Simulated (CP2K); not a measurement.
**C2H2AlCl (SMILES C#[C][AlH][Cl]) at PM6**

What is the energy difference between two shapes of C2H2AlCl at PM6? The job is set up through an ASE script.

The results are computed with CP2K 2026.2.

1 further run of the same task is left out (it didn't finish).

### 1 The system as given

C2H2AlCl: 6 atoms, total charge 0, spin state singlet. SMILES: `C#[C][AlH][Cl]`. Geometry: a GFN2-xTB relaxation, a rough one for these elements and not checked as a minimum.

Bond lengths: C1–C2 1.211 Å, C2–Al3 1.941 Å, Al3–Cl4 2.020 Å, C1–H5 1.055 Å, Al3–H6 1.532 Å. Angles: C1–C2–Al3 179.7°, C2–Al3–Cl4 123.6°, C2–C1–H5 179.6°, C2–Al3–H6 118.4°, Cl4–Al3–H6 118.0°.

### 2 Energy and forces at PM6

Contents of calc.py:

```python
import numpy as np
from ase import Atoms
from ase.calculators.cp2k import CP2K

atoms = Atoms(['C', 'C', 'Al', 'Cl', 'H', 'H'],
              positions=[(0.299680, 0.948010, -1.631220),
                         (0.126410, 0.375580, -0.577660),
                         (-0.150850, -0.550110, 1.105130),
                         (-1.152060, -2.297410, 1.267140),
                         (0.455950, 1.450310, -2.546080),
                         (0.420870, 0.073620, 2.382700)])
atoms.set_cell([13.6, 15.7, 16.9])
atoms.center()
inp = """
&FORCE_EVAL
    METHOD Quickstep
    &DFT
        CHARGE 0
        MULTIPLICITY 1
        &QS
            METHOD PM6
            EPS_DEFAULT 1.0E-10
            &SE
                &COULOMB
                    CUTOFF [angstrom] 50
                    RC_RANGE [angstrom] 0
                &END COULOMB
                &EXCHANGE
                    CUTOFF [angstrom] 50
                    RC_RANGE [angstrom] 0
                &END EXCHANGE
            &END SE
        &END QS
        &POISSON
            PERIODIC NONE
            POISSON_SOLVER ANALYTIC
        &END POISSON
        &SCF
            SCF_GUESS ATOMIC
            EPS_SCF 1.0E-07
            MAX_SCF 50
            &OT ON
                MINIMIZER DIIS
                PRECONDITIONER FULL_SINGLE_INVERSE
            &END OT
            &OUTER_SCF
                EPS_SCF 1.0E-07
                MAX_SCF 5
            &END OUTER_SCF
        &END SCF
        &PRINT
            &MOMENTS
                PERIODIC F
                REFERENCE COM
                MAX_MOMENT 1
            &END MOMENTS
            &MO_CUBES
                NLUMO 3
                NHOMO -1
                WRITE_CUBE F
            &END MO_CUBES
            &HIRSHFELD OFF
            &END HIRSHFELD
        &END PRINT
    &END DFT
    &SUBSYS
    &END SUBSYS
&END FORCE_EVAL
"""
cp2k = CP2K(command="cp2k.psmp -s", label="molecule", inp=inp, basis_set=None, basis_set_file=None, potential_file=None, pseudo_potential=None, xc=None, cutoff=None, max_scf=None, charge=None, uks=False,
            force_eval_method=None, print_level="LOW", poisson_solver=None, stress_tensor=False)
atoms.calc = cp2k
e = atoms.get_potential_energy()
f = atoms.get_forces()
print(f"energy = {e:.6f} eV")
print("forces (eV/angstrom):")
for s, v in zip(atoms.get_chemical_symbols(), f):
    print(f"{s:2s} {v[0]:10.5f} {v[1]:10.5f} {v[2]:10.5f}")
```

Command:

```
$ OMP_NUM_THREADS=1 python calc.py
```

Output:

```text
energy = -576.592108 eV
forces (eV/angstrom):
C    -0.13963   -0.50389    0.94019
C    -0.12905   -0.17071   -0.21787
Al    0.90227    1.98779   -1.67520
Cl   -0.78234   -1.29517   -0.12569
H    -0.09384   -0.28940    0.55235
H     0.24258    0.27137    0.52622
```

molecule.out:

```text
CP2K| version string:                                       CP2K version 2026.2
 CP2K| Input file name                                              molecule.inp

[... 16 lines left out ...]
 *** WARNING in qs_kind_types.F:2264 :: Information provided in the input ***
[... 8 lines left out ...]
 *** WARNING in qs_kind_types.F:2264 :: Information provided in the input ***
[... 87 lines left out ...]
  Heat of formation [kcal/mol]:                                30.44542424272398
[... 23 lines left out ...]
  *** SCF run converged in    11 steps ***
[... 11 lines left out ...]
  outer SCF iter =    2 RMS gradient =   0.63E-07 energy =        -21.1893710103
[... 3 lines left out ...]
 SE_DIPOLE| Moment [a.u.]          -0.26267398      -0.41337328      -0.11446310
[... 3 lines left out ...]
 *** WARNING in qs_scf_post_se.F:140 :: Printing of MO cube files not ***
[... 28 lines left out ...]
 -------------------------------------------------------------------------------
```

Wall time 1.5 s (1 thread of Intel Xeon 6975P-C (Granite Rapids), shared host); peak memory 0.19 GiB.

### 3 The distorted shape

Contents of job.py:

```python
import numpy as np
from ase import Atoms
from ase.calculators.cp2k import CP2K

atoms = Atoms(['C', 'C', 'Al', 'Cl', 'H', 'H'],
              positions=[(0.298241, 0.950091, -1.722068),
                         (0.206211, 0.327404, -0.566854),
                         (-0.174475, -0.496608, 1.143674),
                         (-1.087756, -2.290113, 1.258348),
                         (0.479278, 1.490463, -2.562985),
                         (0.361059, 0.006264, 2.378854)])
atoms.set_cell([13.6, 15.8, 16.9])
atoms.center()
inp = """
&FORCE_EVAL
    METHOD QS
    &DFT
        &QS
            METHOD PM6
            EPS_DEFAULT 1.0E-10
            &SE
                &COULOMB
                    CUTOFF [angstrom] 50
                    RC_RANGE [angstrom] 0
                &END COULOMB
                &EXCHANGE
                    CUTOFF [angstrom] 50
                    RC_RANGE [angstrom] 0
                &END EXCHANGE
            &END SE
        &END QS
        &POISSON
            PERIODIC NONE
            POISSON_SOLVER ANALYTIC
        &END POISSON
        &SCF
            SCF_GUESS ATOMIC
            EPS_SCF 1.0E-07
            MAX_SCF 50
            &OT
                MINIMIZER DIIS
                PRECONDITIONER FULL_SINGLE_INVERSE
            &END OT
            &OUTER_SCF
                EPS_SCF 1.0E-07
                MAX_SCF 5
            &END OUTER_SCF
        &END SCF
        &PRINT
            &MOMENTS
                PERIODIC F
                REFERENCE COM
                MAX_MOMENT 1
            &END MOMENTS
            &MO_CUBES
                NLUMO 3
                NHOMO -1
                WRITE_CUBE F
            &END MO_CUBES
            &HIRSHFELD OFF
            &END HIRSHFELD
        &END PRINT
    &END DFT
    &SUBSYS
    &END SUBSYS
&END FORCE_EVAL
"""
calculator = CP2K(command="cp2k.psmp -s", label="calc", inp=inp, basis_set=None, basis_set_file=None, potential_file=None, pseudo_potential=None, xc=None, cutoff=None, max_scf=None, charge=None, uks=False,
            force_eval_method=None, print_level="LOW", poisson_solver=None, stress_tensor=False)
atoms.calc = calculator
print("E / eV:", round(atoms.get_potential_energy(), 6))
forces = atoms.get_forces()
print(np.array2string(forces, precision=5, suppress_small=True))
print("largest force / (eV/A): %.4f" % np.linalg.norm(forces, axis=1).max())
```

Command:

```
$ OMP_NUM_THREADS=1 python job.py
```

Output:

```text
E / eV: -575.672491
[[-0.57261 -5.05106  9.76798]
 [ 0.09313  4.41395 -8.12397]
 [ 0.28785  0.76889 -4.24924]
 [-1.00241 -1.61571 -0.16921]
 [-0.05987 -0.04357 -0.23441]
 [ 1.25391  1.52751  3.00884]]
largest force / (eV/A): 11.0116
```

calc.out:

```text
CP2K| version string:                                       CP2K version 2026.2
 CP2K| Input file name                                                  calc.inp

[... 16 lines left out ...]
 *** WARNING in qs_kind_types.F:2264 :: Information provided in the input ***
[... 8 lines left out ...]
 *** WARNING in qs_kind_types.F:2264 :: Information provided in the input ***
[... 87 lines left out ...]
  Heat of formation [kcal/mol]:                                51.65146354680895
[... 23 lines left out ...]
  *** SCF run converged in     8 steps ***
[... 11 lines left out ...]
  outer SCF iter =    2 RMS gradient =   0.58E-07 energy =        -21.1555756897
[... 3 lines left out ...]
 SE_DIPOLE| Moment [a.u.]          -0.14793623      -0.58945949      -0.21655384
[... 3 lines left out ...]
 *** WARNING in qs_scf_post_se.F:140 :: Printing of MO cube files not ***
[... 28 lines left out ...]
 -------------------------------------------------------------------------------
```

Run time: 1.6 s. Hardware: 1 thread of Intel Xeon 6975P-C (Granite Rapids), shared host; peak memory 0.19 GiB.

### 4 Summary of results

Level: PM6.

| quantity | value |
| --- | --- |
| first shape: total energy | -21.18937 Eh |
| first shape: dipole moment | 1.28 D |
| first shape: heat of formation | 30.4 kcal/mol |
| distorted shape: total energy | -21.15558 Eh |
| distorted shape: dipole moment | 1.64 D |
| distorted shape: heat of formation | 51.7 kcal/mol |
| energy change with the atoms displaced | 0.920 eV |

With the atoms displaced the energy rises by 0.92 eV (88.7 kJ/mol). The first shape isn't relaxed at this level, so the change isn't measured from a minimum.
